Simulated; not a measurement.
# NaBiH4: from a guess to a relaxed structure, part 2 of 2

The task: take a trial cell of NaBiH4 to zero force and stress.

DFT PBE, scalar-relativistic, plane waves, PAW. The steps go on from the part before.

## 3. Final relaxation

input.yaml

```yaml
crystal:
  lattice:
    - [4.26946614, 0.0, 0.0]
    - [0.0, 4.26946614, 0.0]
    - [0.0, 0.0, 6.46843901]
  atoms:
    - { symbol: Na, position: [0.5, 0.5, 0.5] }
    - { symbol: Bi, position: [0.0, 0.0, 0.0] }
    - { symbol: H, position: [0.0, 0.0, 0.66664352] }
    - { symbol: H, position: [0.5, 0.0, 0.0] }
    - { symbol: H, position: [0.0, 0.5, 0.0] }
    - { symbol: H, position: [0.0, 0.0, 0.33335648] }
basis:
  ecutwfc: 420
kpoints:
  mp_grid: { grid: [10, 10, 6] }
hamiltonian:
  xc: pbe
scf:
  occupations: { method: gaussian, width: 0.1 }
output:
  forces: true
  stress: true
  eigenvalues: true
  write_density: true
  write_potential: true
  elf: true
  volumetric_format: npy
relax:
  adjacent_minimum: "off"
  f_tol: 0.01
  max_steps: 80
  cell: { stress_tol: 0.05 }
```

Started as:

```sh
$ dft run input.yaml --threads 1 --pin off --max-ram 2048MiB --backend cpu --events-out ev --progress --plain --runs-dir out
```

Standard output:

```text
Warning: RAYON_NUM_THREADS=1 ignored (pool sized by the plan → 1); use --threads N
Engine: dft, x86_64-unknown-linux-gnu
Pseudopotentials: kind: paw
Pseudopotential: Na, paw, valence charge 9, recommended cutoff 420 eV (normal), Na.paw
Pseudopotential: Bi, paw, valence charge 15, recommended cutoff 420 eV (normal), Bi.paw
Pseudopotential: H, paw, valence charge 1, recommended cutoff 420 eV (normal), H.paw
Functional definition: PBE
  parameter kappa = 0.804
  parameter beta = 0.06672455060314922
  exchange = pbe_x(kappa = kappa, mu = beta*pi^2/3)
  correlation = pbe_c(beta = beta)
Crystal: 6 atoms, lattice volume = 117.909 Å³
Basis set: ecut = 420 eV, 2285 PW (Γ), exchange–correlation on 60×60×90 points (8 copies of the dense FFT grid, shifted against one another)
Bands: 20, of which v1, the nominal top of the filled ones, is band 14 counted from 1 (13 counted from 0)
Symmetry: 16 space group operations
Space group: P4/mmm (ITA 123), of the structure as read, at distance tolerance 4.9e-5 Å
k-points: 84 of 600
Non-local potential: Na, projectors of the file, l = 0: 3, l = 1: 2, l = 2: 1
Non-local potential: Bi, projectors of the file, l = 0: 2, l = 1: 2, l = 2: 2, l = 3: 2
Non-local potential: H, projectors of the file, l = 0: 2, l = 1: 1
PAW form: soft (Blöchl's): semilocal exchange-correlation on the pseudo side does not see the compensation charge
PAW one-centre angular grid: Na, 110 points (default); XC on 64 Gauss nodes
PAW one-centre angular grid: Bi, 590 points (default); XC on 64 Gauss nodes
PAW one-centre angular grid: H, 110 points (default); XC on 64 Gauss nodes
Initial density: superposition of atomic densities (neutral atoms: chi_scale 0, normalization atom), corrected by the library's trained network
Initial wavefunctions: pseudopotential atomic-orbital guess
Functional: x = pbe(κ = 0.804, μ = 0.2195149727645171), c = pbe(β = 0.06672455060314922)
SCF iter   1: F=—  HF=-13943.926092 eV  |F-HF|=—  |Δ(HF+E_count)|=         —  Δρ=2.80e-3  dr2=5.16e-2  ethr=1.77e-3  ⟨swp⟩=5.9  Hψ=8470  notcnv=0
preconditioner: auto → LDOS  [metal: Δε(μ)=0.033 eV  Ē_g=6.891 eV  σ=0.100 eV  W_gap=0.19  n_scr=20 (ndim 8)  ℏωp=9.7 eV  f_vac=0.125  D(μ)=1.38/eV (n_scr^D=2)  β→1.0]
SCF iter   2: F=—  HF=-13943.909950 eV  |F-HF|=—  |Δ(HF+E_count)|=   1.61e-2  Δρ=1.13e-3  dr2=1.11e-3  ethr=1.84e-4  ⟨swp⟩=2.0  Hψ=3000  notcnv=0  defer=103
SCF iter   3: F=—  HF=-13943.910356 eV  |F-HF|=—  |Δ(HF+E_count)|=   4.06e-4  Δρ=4.18e-4  dr2=1.21e-4  ethr=3.95e-6  ⟨swp⟩=2.0  Hψ=2757  notcnv=0  defer=103
SCF iter   4: F=—  HF=-13943.910307 eV  |F-HF|=—  |Δ(HF+E_count)|=   4.93e-5  Δρ=9.42e-5  dr2=7.12e-6  ethr=4.33e-7  ⟨swp⟩=2.0  Hψ=2659  notcnv=0  defer=103
SCF iter   5: F=—  HF=-13943.910268 eV  |F-HF|=—  |Δ(HF+E_count)|=   3.91e-5  Δρ=3.09e-5  dr2=8.84e-7  ethr=2.54e-8  ⟨swp⟩=2.0  Hψ=2752  notcnv=0  defer=103
SCF iter   6: F=-13943.910268 eV  HF=-13943.910268 eV  |F-HF|=4.18e-8  |Δ(HF+E_count)|=   6.56e-7  Δρ=9.75e-6  dr2=7.49e-8  ethr=3.57e-10  ⟨swp⟩=12.1  Hψ=12536  notcnv=0
SCF 1 converged in 6 iterations: F = -13943.910268 eV  dr2 = 7.49e-8
relax step   1: F+E_penalty+E_count = -13943.91026825 eV  Δ(F+E_penalty+E_count) = +0.000e0 eV  max|allowed force component| = 1.316e-1 eV/Å  Δτ_max = 0.0000 Å  P = -1.605 GPa  Ω = 117.909 Å³  (6 SCF iters, dr2 threshold 1.00e-7 eV, accepted)
Crystal: 6 atoms, lattice volume = 108.842 Å³
Basis set: ecut = 420 eV, 2117 PW (Γ), exchange–correlation on 60×60×90 points (8 copies of the dense FFT grid, shifted against one another)
Initial density: handed on by an earlier stage of this run
Initial wavefunctions: those handed on with the density
iter 1 solved again at ethr=3.11e-4 eV; its pass at ethr=3.10e-3 eV (dr2=8.71e-2 eV) is discarded
SCF iter   1: F=—  HF=-13944.041150 eV  |F-HF|=—  |Δ(HF+E_count)|=         —  Δρ=6.52e-3  dr2=8.72e-2  ethr=3.11e-4  ⟨swp⟩=1.0  Hψ=10407  notcnv=0
preconditioner: auto → LDOS  [metal: Δε(μ)=0.013 eV  Ē_g=7.190 eV  σ=0.100 eV  W_gap=0.08  n_scr=16 (ndim 8)  ℏωp=10.1 eV  f_vac=0.098  D(μ)=0.70/eV (n_scr^D=2)  β→1.0]
SCF iter   2: F=—  HF=-13944.033123 eV  |F-HF|=—  |Δ(HF+E_count)|=   8.03e-3  Δρ=6.10e-3  dr2=7.70e-2  ethr=3.11e-4  ⟨swp⟩=2.1  Hψ=2531  notcnv=0
SCF iter   3: F=—  HF=-13944.016164 eV  |F-HF|=—  |Δ(HF+E_count)|=   1.70e-2  Δρ=8.53e-4  dr2=1.96e-3  ethr=2.75e-4  ⟨swp⟩=2.0  Hψ=2564  notcnv=0  defer=22
SCF iter   4: F=—  HF=-13944.015983 eV  |F-HF|=—  |Δ(HF+E_count)|=   1.81e-4  Δρ=2.83e-4  dr2=9.68e-5  ethr=6.99e-6  ⟨swp⟩=2.0  Hψ=1903  notcnv=0  defer=22
SCF iter   5: F=—  HF=-13944.015951 eV  |F-HF|=—  |Δ(HF+E_count)|=   3.18e-5  Δρ=1.15e-4  dr2=2.07e-5  ethr=3.46e-7  ⟨swp⟩=2.6  Hψ=2726  notcnv=0  defer=22
SCF iter   6: F=—  HF=-13944.015947 eV  |F-HF|=—  |Δ(HF+E_count)|=   4.66e-6  Δρ=2.64e-5  dr2=1.48e-6  ethr=7.38e-8  ⟨swp⟩=2.0  Hψ=2175  notcnv=0  defer=22
SCF iter   7: F=-13944.015947 eV  HF=-13944.015946 eV  |F-HF|=7.45e-9  |Δ(HF+E_count)|=   2.69e-7  Δρ=3.06e-6  dr2=9.44e-9  ethr=2.14e-9  ⟨swp⟩=14.4  Hψ=13093  notcnv=0
SCF 2 converged in 7 iterations: F = -13944.015947 eV  dr2 = 9.44e-9
  Residual-converged pass: ⟨swp⟩=1.0  Hψ=2018  notcnv=0  max |occ|·‖R‖ = 7.1e-9 eV (tolerance 1.0e-8 eV)  dr2=9.44e-9  dr2_onsite=8.62e-10  max |Δocc| = 8.5e-10
relax step   2: F+E_penalty+E_count = -13944.01594650 eV  Δ(F+E_penalty+E_count) = -1.057e-1 eV  max|allowed force component| = 1.561e-2 eV/Å  Δτ_max = 0.0503 Å  P = +0.803 GPa  Ω = 108.842 Å³  energy of the carried Pulay correction = +4.401e-3 eV  (7 SCF iters, dr2 threshold 6.00e-7 eV, accepted)
Crystal: 6 atoms, lattice volume = 110.777 Å³
Basis set: ecut = 420 eV, 2159 PW (Γ), exchange–correlation on 60×60×90 points (8 copies of the dense FFT grid, shifted against one another)
iter 1 solved again at ethr=1.41e-5 eV; its pass at ethr=3.10e-3 eV (dr2=3.96e-3 eV) is discarded
SCF iter   1: F=—  HF=-13944.044436 eV  |F-HF|=—  |Δ(HF+E_count)|=         —  Δρ=1.88e-3  dr2=3.94e-3  ethr=1.41e-5  ⟨swp⟩=1.2  Hψ=10971  notcnv=0
preconditioner: auto → LDOS  [metal: Δε(μ)=0.004 eV  Ē_g=7.186 eV  σ=0.100 eV  W_gap=0.02  n_scr=16 (ndim 8)  ℏωp=10.0 eV  f_vac=0.125  D(μ)=0.68/eV (n_scr^D=2)  β→1.0]
SCF iter   2: F=—  HF=-13944.044521 eV  |F-HF|=—  |Δ(HF+E_count)|=   8.48e-5  Δρ=4.18e-4  dr2=2.45e-4  ethr=1.41e-5  ⟨swp⟩=2.0  Hψ=2104  notcnv=0
SCF iter   3: F=—  HF=-13944.044469 eV  |F-HF|=—  |Δ(HF+E_count)|=   5.19e-5  Δρ=1.54e-4  dr2=4.00e-5  ethr=8.75e-7  ⟨swp⟩=2.0  Hψ=2854  notcnv=0
SCF iter   4: F=—  HF=-13944.044458 eV  |F-HF|=—  |Δ(HF+E_count)|=   1.14e-5  Δρ=4.03e-5  dr2=2.63e-6  ethr=1.43e-7  ⟨swp⟩=2.0  Hψ=2785  notcnv=0
SCF iter   5: F=-13944.044457 eV  HF=-13944.044457 eV  |F-HF|=4.40e-8  |Δ(HF+E_count)|=   6.26e-7  Δρ=9.86e-6  dr2=1.25e-7  ethr=2.14e-9  ⟨swp⟩=12.0  Hψ=13383  notcnv=0
SCF 3 converged in 5 iterations: F = -13944.044457 eV  dr2 = 1.25e-7
  Residual-converged pass: ⟨swp⟩=1.1  Hψ=2024  notcnv=0  max |occ|·‖R‖ = 7.1e-9 eV (tolerance 1.0e-8 eV)  dr2=1.25e-7  dr2_onsite=1.57e-8  max |Δocc| = 1.5e-10
relax step   3: F+E_penalty+E_count = -13944.04445707 eV  Δ(F+E_penalty+E_count) = -2.851e-2 eV  max|allowed force component| = 4.573e-2 eV/Å  Δτ_max = 0.0477 Å  P = +0.741 GPa  Ω = 110.777 Å³  energy of the carried Pulay correction = +3.432e-3 eV  (5 SCF iters, dr2 threshold 6.00e-7 eV, accepted)
Crystal: 6 atoms, lattice volume = 115.798 Å³
Basis set: ecut = 420 eV, 2287 PW (Γ), exchange–correlation on 60×60×90 points (8 copies of the dense FFT grid, shifted against one another)
iter 1 solved again at ethr=4.92e-5 eV; its pass at ethr=3.10e-3 eV (dr2=1.38e-2 eV) is discarded
SCF iter   1: F=—  HF=-13944.057473 eV  |F-HF|=—  |Δ(HF+E_count)|=         —  Δρ=2.91e-3  dr2=1.39e-2  ethr=4.92e-5  ⟨swp⟩=1.6  Hψ=10979  notcnv=0
preconditioner: auto → LDOS  [metal: Δε(μ)=0.006 eV  Ē_g=7.089 eV  σ=0.100 eV  W_gap=0.04  n_scr=16 (ndim 8)  ℏωp=9.8 eV  f_vac=0.144  D(μ)=0.68/eV (n_scr^D=2)  β→1.0]
SCF iter   2: F=—  HF=-13944.055484 eV  |F-HF|=—  |Δ(HF+E_count)|=   1.99e-3  Δρ=1.28e-3  dr2=4.44e-3  ethr=4.92e-5  ⟨swp⟩=2.0  Hψ=2234  notcnv=0
SCF iter   3: F=—  HF=-13944.053893 eV  |F-HF|=—  |Δ(HF+E_count)|=   1.59e-3  Δρ=2.46e-4  dr2=5.91e-5  ethr=1.59e-5  ⟨swp⟩=2.4  Hψ=2693  notcnv=0
SCF iter   4: F=—  HF=-13944.053846 eV  |F-HF|=—  |Δ(HF+E_count)|=   4.69e-5  Δρ=7.93e-5  dr2=5.37e-6  ethr=2.11e-7  ⟨swp⟩=2.0  Hψ=2869  notcnv=0
SCF iter   5: F=-13944.053845 eV  HF=-13944.053845 eV  |F-HF|=8.86e-8  |Δ(HF+E_count)|=   1.48e-6  Δρ=1.30e-5  dr2=2.23e-7  ethr=2.14e-9  ⟨swp⟩=12.4  Hψ=15295  notcnv=0
SCF 4 converged in 5 iterations: F = -13944.053845 eV  dr2 = 2.23e-7
relax step   4: F+E_penalty+E_count = -13944.05384479 eV  Δ(F+E_penalty+E_count) = -9.388e-3 eV  max|allowed force component| = 4.906e-2 eV/Å  Δτ_max = 0.0589 Å  P = +0.006 GPa  Ω = 115.798 Å³  energy of the carried Pulay correction = +9.939e-4 eV  (5 SCF iters, dr2 threshold 6.00e-7 eV, accepted)
Crystal: 6 atoms, lattice volume = 115.520 Å³
iter 1 solved again at ethr=1.37e-6 eV; its pass at ethr=3.10e-3 eV (dr2=3.83e-4 eV) is discarded
SCF iter   1: F=—  HF=-13944.054658 eV  |F-HF|=—  |Δ(HF+E_count)|=         —  Δρ=5.45e-4  dr2=3.84e-4  ethr=1.37e-6  ⟨swp⟩=2.2  Hψ=8528  notcnv=0
preconditioner: auto → LDOS  [metal: Δε(μ)=0.163 eV  Ē_g=7.070 eV  σ=0.100 eV  W_gap=0.50  n_scr=16 (ndim 8)  ℏωp=9.8 eV  f_vac=0.124  D(μ)=0.66/eV (n_scr^D=2)  β→1.0]
SCF iter   2: F=—  HF=-13944.054590 eV  |F-HF|=—  |Δ(HF+E_count)|=   6.76e-5  Δρ=1.62e-4  dr2=9.37e-5  ethr=1.37e-6  ⟨swp⟩=2.0  Hψ=2035  notcnv=0
SCF iter   3: F=—  HF=-13944.054516 eV  |F-HF|=—  |Δ(HF+E_count)|=   7.48e-5  Δρ=2.96e-5  dr2=1.05e-6  ethr=3.35e-7  ⟨swp⟩=2.0  Hψ=1967  notcnv=0
SCF iter   4: F=-13944.054515 eV  HF=-13944.054515 eV  |F-HF|=2.45e-8  |Δ(HF+E_count)|=   1.87e-7  Δρ=7.44e-6  dr2=3.94e-8  ethr=5.37e-10  ⟨swp⟩=11.6  Hψ=13388  notcnv=0
SCF 5 converged in 4 iterations: F = -13944.054515 eV  dr2 = 3.94e-8
  Residual-converged pass: ⟨swp⟩=1.1  Hψ=2027  notcnv=0  max |occ|·‖R‖ = 7.1e-9 eV (tolerance 1.0e-8 eV)  dr2=3.94e-8  dr2_onsite=9.51e-9  max |Δocc| = 1.6e-9
relax step   5: F+E_penalty+E_count = -13944.05451531 eV  Δ(F+E_penalty+E_count) = -6.705e-4 eV  max|allowed force component| = 1.266e-2 eV/Å  Δτ_max = 0.0137 Å  P = -0.043 GPa  Ω = 115.520 Å³  energy of the carried Pulay correction = +1.126e-3 eV  (4 SCF iters, dr2 threshold 1.50e-7 eV, accepted)
Crystal: 6 atoms, lattice volume = 115.427 Å³
Basis set: ecut = 420 eV, 2271 PW (Γ), exchange–correlation on 60×60×90 points (8 copies of the dense FFT grid, shifted against one another)
iter 1 solved again at ethr=3.59e-8 eV; its pass at ethr=3.10e-3 eV (dr2=1.01e-5 eV) is discarded
SCF iter   1: F=—  HF=-13944.054648 eV  |F-HF|=—  |Δ(HF+E_count)|=         —  Δρ=9.24e-5  dr2=9.04e-6  ethr=3.59e-8  ⟨swp⟩=2.4  Hψ=9291  notcnv=0
preconditioner: auto → LDOS  [metal: Δε(μ)=0.156 eV  Ē_g=7.079 eV  σ=0.100 eV  W_gap=0.49  n_scr=16 (ndim 8)  ℏωp=9.8 eV  f_vac=0.125  D(μ)=0.66/eV (n_scr^D=2)  β→1.0]
SCF iter   2: F=—  HF=-13944.054603 eV  |F-HF|=—  |Δ(HF+E_count)|=   4.53e-5  Δρ=2.23e-5  dr2=9.75e-7  ethr=3.23e-8  ⟨swp⟩=2.0  Hψ=2081  notcnv=0
SCF iter   3: F=—  HF=-13944.054603 eV  |F-HF|=—  |Δ(HF+E_count)|=   3.16e-7  Δρ=4.72e-6  dr2=4.34e-8  ethr=3.48e-9  ⟨swp⟩=2.5  Hψ=2562  notcnv=0
SCF iter   4: F=-13944.054603 eV  HF=-13944.054603 eV  |F-HF|=9.33e-10  |Δ(HF+E_count)|=   1.23e-8  Δρ=1.69e-6  dr2=2.41e-9  ethr=3.58e-11  ⟨swp⟩=9.3  Hψ=10387  notcnv=0
SCF 6 converged in 4 iterations: F = -13944.054603 eV  dr2 = 2.41e-9
relax step   6: F+E_penalty+E_count = -13944.05460286 eV  Δ(F+E_penalty+E_count) = -8.755e-5 eV  max|allowed force component| = 2.744e-4 eV/Å  Δτ_max = 0.0023 Å  P = -0.002 GPa  Ω = 115.427 Å³  energy of the carried Pulay correction = +1.171e-3 eV  (4 SCF iters, dr2 threshold 1.00e-8 eV, accepted)
Basis set: ecut = 420 eV, 2271 PW (Γ), exchange–correlation on 60×60×96 points (8 copies of the dense FFT grid, shifted against one another)
Initial wavefunctions: pseudopotential atomic-orbital guess (no wavefunctions were taken with the density)
iter 1 solved again at ethr=2.45e-7 eV; its pass at ethr=3.10e-3 eV (dr2=6.85e-5 eV) is discarded
SCF iter   1: F=—  HF=-13944.048236 eV  |F-HF|=—  |Δ(HF+E_count)|=         —  Δρ=3.80e-4  dr2=1.08e-5  ethr=2.45e-7  ⟨swp⟩=3.6  Hψ=12969  notcnv=0
preconditioner: auto → LDOS  [metal: Δε(μ)=0.154 eV  Ē_g=7.083 eV  σ=0.100 eV  W_gap=0.49  n_scr=16 (ndim 8)  ℏωp=9.8 eV  f_vac=0.123  D(μ)=0.66/eV (n_scr^D=2)  β→1.0]
SCF iter   2: F=—  HF=-13944.054621 eV  |F-HF|=—  |Δ(HF+E_count)|=   6.39e-3  Δρ=5.69e-5  dr2=7.39e-6  ethr=3.85e-8  ⟨swp⟩=2.0  Hψ=2892  notcnv=0
SCF iter   3: F=—  HF=-13944.054593 eV  |F-HF|=—  |Δ(HF+E_count)|=   2.77e-5  Δρ=2.82e-5  dr2=4.95e-7  ethr=2.64e-8  ⟨swp⟩=2.0  Hψ=1929  notcnv=0
SCF iter   4: F=—  HF=-13944.054618 eV  |F-HF|=—  |Δ(HF+E_count)|=   2.46e-5  Δρ=3.95e-6  dr2=1.55e-8  ethr=1.77e-9  ⟨swp⟩=2.0  Hψ=2781  notcnv=0
SCF iter   5: F=—  HF=-13944.054618 eV  |F-HF|=—  |Δ(HF+E_count)|=   2.73e-8  Δρ=1.13e-6  dr2=1.83e-9  ethr=5.52e-11  ⟨swp⟩=2.1  Hψ=2652  notcnv=0
SCF iter   6: F=-13944.054618 eV  HF=-13944.054618 eV  |F-HF|=6.37e-11  |Δ(HF+E_count)|=  1.11e-10  Δρ=1.27e-7  dr2=1.48e-11  ethr=1.00e-12  ⟨swp⟩=5.4  Hψ=8747  notcnv=0
SCF 7 converged in 6 iterations: F = -13944.054618 eV  dr2 = 1.48e-11
relax step   7: F+E_penalty+E_count = -13944.05461816 eV  Δ(F+E_penalty+E_count) = -1.530e-5 eV  max|allowed force component| = 1.864e-4 eV/Å  Δτ_max = 0.0000 Å  P = +0.000 GPa  Ω = 115.427 Å³  stress off target by 3.53e-2 GPa  SCF on the basis re-selected at this cell (its energy is not comparable with the rows above)  (6 SCF iters)
basis re-selected at this cell: Δ(F+E_penalty+E_count) = -1.530e-5 eV, ΔP = +0.002 GPa vs the last step (what re-selecting the basis moved, of the pressure what is left beyond the Pulay correction that the steps carried, after the strain that the cell walked since its last selection, with what the two solves' SCF thresholds leave and, on support functions, any second-order correction that the steps lacked; it is no measure of the basis error at this ecutwfc). The dense FFT grid was sized anew with the basis: this SCF ran on 30×30×48 points, the steps before it on 30×30×45, so part of this shift can come from that change (see relax.cell in the input reference). This SCF's stress stands 3.53e-2 GPa from its target on what of the cell is left free (relax.cell.stress_tol is 5.00e-2 GPa) and its largest allowed force component is 1.86e-4 eV/Å (relax.f_tol is 1.00e-2 eV/Å): within both
SCF converged after 6 iterations
Free energy (F): -13944.054618 eV
Harris-Foulkes:  -13944.054618 eV  (|F-HF|=6.37e-11)
Internal energy: -13944.051321 eV  (E = F + TS)
E sigma→0 (E₀):  -13944.052970 eV
Entropy (-TS):   -0.003297 eV (-0.550 meV/atom)
Fermi energy:    3.148898 eV
--- Per-component energies (eV) ---
  E_band       = -460.010439
  E_kinetic    = 473.055673
  E_local      = -3546.509836  (includes V_loc(G=0)·N_el)
  E_nonlocal   = 681.790422
  E_hartree    = 1249.271652
  E_xc         = -224.539901
  E_vxc        = -238.421191  (∫ρ·V_xc dr)
  E_paw        = -10928.236442  (= ΣΔE_a)
  E_vpaw       = -328.463826  (= ΣTr[D̂ρ^β])
  E_aug_tail   = -0.004913  (compensation charges beyond the density's cutoff)
  E_ewald      = -1648.877976
  E_smearing   = -0.003297  (= −TS)
  E_closure    = 0.000000  (closes the sum)
  Σ components = -13944.054618   (vs F -13944.054618, Δ=0.00e0)
--- Forces (eV/Å), atoms counted from 1 ---
  atom   1  Na     0.00000000     0.00000000     0.00000000
  atom   2  Bi     0.00000000    -0.00000000     0.00000000
  atom   3  H      0.00000000     0.00000000    -0.00018644
  atom   4  H     -0.00000000     0.00000000     0.00000000
  atom   5  H      0.00000000     0.00000000     0.00000000
  atom   6  H      0.00000000     0.00000000     0.00018644
  max |Σ_I F_I| component: 2.71e-20 eV/Å
--- Stress (GPa, compression-positive) ---
       -0.017469       0.000000       0.000000
        0.000000      -0.017469       0.000000
        0.000000       0.000000       0.035311
  P = ⅓ Tr σ = 0.0001 GPa (0.001 kbar)
--- Band table (eV; the first three rows and the last of 84) ---
  k-point 0: bands = ["-50.8639", "-22.7839", "-22.7577", "-22.7577", "-20.1816", "-20.0691", "-20.0622", "-20.0339", "-20.0339", "-9.3962", "-1.3386", "-0.1657", "0.8829", "3.1493", "3.1493", "3.2636", "6.9053", "7.2715", "8.3624", "9.9391"]
  k-point 1: bands = ["-50.8639", "-22.7839", "-22.7577", "-22.7577", "-20.1816", "-20.0691", "-20.0622", "-20.0339", "-20.0339", "-9.3939", "-1.6129", "0.2953", "0.8834", "3.1527", "3.1527", "3.2991", "6.3045", "6.8415", "8.6493", "10.0984"]
  k-point 2: bands = ["-50.8639", "-22.7839", "-22.7577", "-22.7577", "-20.1816", "-20.0691", "-20.0621", "-20.0339", "-20.0339", "-9.3893", "-1.9457", "0.8847", "1.1010", "3.1594", "3.1594", "3.4382", "4.9949", "6.5273", "9.1113", "9.7430"]
  k-point 83: bands = ["-50.8636", "-22.7829", "-22.7630", "-22.7630", "-20.0866", "-20.0791", "-20.0420", "-20.0420", "-20.0251", "-7.6830", "-3.0471", "-3.0471", "-1.0277", "2.8016", "5.4639", "5.5304", "5.5304", "6.2403", "6.5265", "8.9677"]
--- Relaxed structure (6 steps of the walk, 6 accepted, 1 SCFs on fresh bases) ---
  F+E_penalty+E_count = -13944.05461816 eV   max|allowed force component| = 1.864e-4 eV/Å   (the final SCF, on the basis selected at the relaxed cell)
  cell:  # Å, volume = 115.4270 Å³
    - [4.08386410871436, -6.6026622347512395e-34, 0.0]
    - [-6.6026622347512395e-34, 4.08386410871436, 0.0]
    - [0.0, 0.0, 6.920937272311113]
  atoms:
    - { symbol: Na, position: [0.5, 0.5, 0.5] }
    - { symbol: Bi, position: [8.380918565858549e-36, 7.81191183011257e-36, 0.0] }
    - { symbol: H, position: [-8.38091856585855e-36, 1.997030091908476e-36, 0.6891162746473236] }
    - { symbol: H, position: [0.5, 2.173238629429812e-36, 0.0] }
    - { symbol: H, position: [-8.930468942253219e-35, 0.5, 0.0] }
    - { symbol: H, position: [-8.557127103379886e-36, 4.640158154728519e-36, 0.31088372535267655] }
```

It took 81 s on 1 thread of Intel Xeon Platinum 8259CL at 2.50GHz (Skylake/Cascade Lake), shared host; peak memory 0.56 GiB.

Step by step:

| step | E - E(step 1) (eV/cell) | largest force component (eV/Å) | pressure (GPa) | volume (Å³) |
| --- | --- | --- | --- | --- |
| 1 | 0.0000 | 0.1316 | -1.60 | 117.91 |
| 2 | -0.1057 | 0.0156 | 0.80 | 108.84 |
| 3 | -0.1342 | 0.0457 | 0.74 | 110.78 |
| 4 | -0.1436 | 0.0491 | 0.01 | 115.80 |
| 5 | -0.1442 | 0.0127 | -0.04 | 115.52 |
| 6 | -0.1443 | 0.0003 | 0.00 | 115.43 |
| 7 | -0.1444 | 0.0002 | 0.00 | 115.43 |

Step 1 is the start. Step 7 repeats the geometry before it on a plane-wave basis chosen anew for that cell, so its energy need not be comparable with the rows above.

|  | before | after | change |
| --- | --- | --- | --- |
| a (Å) | 4.269 | 4.084 | -4.3 % |
| b (Å) | 4.269 | 4.084 | -4.3 % |
| c (Å) | 6.468 | 6.921 | +7.0 % |
| volume (Å³/atom) | 19.65 | 19.24 | -2.1 % |
| shortest distance (Å) | 2.135 | 2.042 | -4.3 % |
| space group (0.01 Å) | P4/mmm | P4/mmm | same |

The run keeps the 16 symmetry operations of the start, so it could not have lowered the symmetry.

Density in a lattice plane of the grid's cell (edges 4.08 and 6.92 Å, at 0.000 of the third edge), which holds Bi and H.

Ten even steps from ' ' (0.01 e/Å³) to '@' (8.20 e/Å³):
```
##**--..              ..--**
--::..                  ..::
                            
                            
                            
....                      ..
..                          
                            
                            
                            
                            
                            
..                          
....                      ..
                            
                            
                            
--::..                  ..::
##**--..              ..--**
@@%%==..    ......    ..==%%
```
Columns run along the first of these edges and rows up along the second, over one cell in 14 and 20 even steps from the bottom left corner. Atoms in the plane (fractional): Bi at (0.00, 0.00), H at (1.00, 0.69), H at (0.50, 0.00), H at (1.00, 0.31).

ELF in the same plane.

Values, 12 rows by 8 columns:
```
0.27 0.42 0.36 0.67 0.97 0.67 0.36 0.42
0.36 0.34 0.22 0.15 0.28 0.15 0.22 0.34
0.97 0.91 0.53 0.08 0.03 0.08 0.53 0.91
1.00 1.00 0.91 0.21 0.03 0.21 0.91 1.00
0.93 0.86 0.58 0.13 0.03 0.13 0.58 0.86
0.14 0.14 0.11 0.05 0.03 0.05 0.11 0.14
0.93 0.86 0.58 0.13 0.03 0.13 0.58 0.86
1.00 1.00 0.91 0.21 0.03 0.21 0.91 1.00
0.97 0.91 0.53 0.08 0.03 0.08 0.53 0.91
0.36 0.34 0.22 0.15 0.28 0.15 0.22 0.34
0.27 0.42 0.36 0.67 0.97 0.67 0.36 0.42
0.49 0.20 0.41 0.86 1.00 0.86 0.41 0.20
```
Columns run along the first of these edges and rows up along the second, over one cell in 8 and 12 even steps from the bottom left corner. Atoms in the plane (fractional): Bi at (0.00, 0.00), H at (1.00, 0.69), H at (0.50, 0.00), H at (1.00, 0.31).

Both are smooth fields of the valence electrons: close to the nuclei they are not physical.

Maxima of ELF outside the ion cores: 1.00 at H.

## 4. Summary of results

What follows sums up all 2 parts. Changes of volume or cell count from the first structure of part 1.

| quantity | value |
| --- | --- |
| symmetry at the end (tolerance 0.05 Å) | space group P4/mmm (No. 123) |
| conventional cell | a = 4.084 Å, b = 4.084 Å, c = 6.921 Å, α = 90.00°, β = 90.00°, γ = 90.00° |
| volume | 19.24 Å³/atom |
| energy over the elements (uncorrected; H, N, O, F and Cl as molecules) | +0.40 eV/atom |
| gap on the mesh | none (metal) |

What this shows: The space group P4/mmm (No. 123) is kept, and the volume per atom shrinks by 2.1 % from the first guess. With a positive formation energy it can't be a ground state. No finished test with a distortion of lower symmetry is shown, so the end may be a saddle point. Spin-orbit coupling is left out for Bi.
